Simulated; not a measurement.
What does this script print? It uses the DFT code, driven from Python.

Script `run_adiabatic.py`:
```python
"""Vertical and adiabatic ionisation of F2GaH."""

import itertools
import warnings

import dft as az
from ase import Atoms
from ase.data import atomic_numbers, covalent_radii
import numpy as np


def main() -> None:
    warnings.simplefilter("ignore", az.DeckWarning)

    atoms = Atoms(["F", "Ga", "F", "H"], positions=[
        [-0.9266, -0.4587, 1.1373],
        [0.0578, 0.1008, -0.2606],
        [1.6572, -0.4133, 0.3353],
        [-0.7328, 0.711, -1.2323],
    ])
    mol = az.Crystal.molecule_from_ase(atoms)

    job = (
        mol.calculation()
        .basis(gaussian="def2-SVP")
        .functional("CAM-B3LYP")
    )
    symbols = [site.symbol for site in mol.cartesian_sites]
    start = np.array([site.position_ang for site in mol.cartesian_sites], dtype=float)
    rep = job.relax(force_tolerance=0.01, max_steps=100).run(threads=1).report
    end = np.array(rep["positions_ang"])

    minimum = az.Crystal.molecule()
    for symbol, place in zip(symbols, end):
        minimum = minimum.atom(symbol, place.tolist())
    ion = (
        minimum.calculation()
        .basis(gaussian="def2-SVP")
        .functional("CAM-B3LYP")
        .charge(1)
        .spin("collinear", total=1)
    )
    vertical = ion.run(threads=1).report
    settled = ion.relax(force_tolerance=0.01, max_steps=80).run(threads=1).report
    print(f"vertical ionisation energy   {vertical['free_energy_ev'] - rep['free_energy_ev']:.3f} eV")
    print(f"adiabatic, no zero point     {settled['free_energy_ev'] - rep['free_energy_ev']:.3f} eV")
    print(f"relaxation energy of the ion {vertical['free_energy_ev'] - settled['free_energy_ev']:.3f} eV")
    ionised = np.array(settled["positions_ang"])
    # pairs closer than 1.2 times the sum of covalent radii, before or after
    radius = [covalent_radii[atomic_numbers[s]] for s in symbols]
    span = lambda where, i, j: np.linalg.norm(where[i] - where[j])
    bonded = [(i, j) for i, j in itertools.combinations(range(len(symbols)), 2) if min(span(end, i, j), span(ionised, i, j)) < 1.2 * (radius[i] + radius[j])]
    print("pair        before    after (A)")
    for i, j in bonded:
        print(f"{symbols[i]}{i}-{symbols[j]}{j}".ljust(10), f"{span(end, i, j):8.4f} {span(ionised, i, j):8.4f}")


if __name__ == "__main__":
    main()
```

Output of `python run_adiabatic.py`:
```text
vertical ionisation energy   13.163 eV
adiabatic, no zero point     12.402 eV
relaxation energy of the ion 0.761 eV
pair        before    after (A)
F0-Ga1       1.7357   1.6850
Ga1-F2       1.7357   1.6850
Ga1-H3       1.5347   1.9429
```

The energies are electronic: no zero-point or thermal terms, and the basis set is short of its limit. The product may relax into another structure. Each relaxation finds its nearest minimum, which needn't be the lowest. The whole script took 43 s on 1 thread of Arm Neoverse V1, with other jobs on the host, peak memory 0.26 GiB.
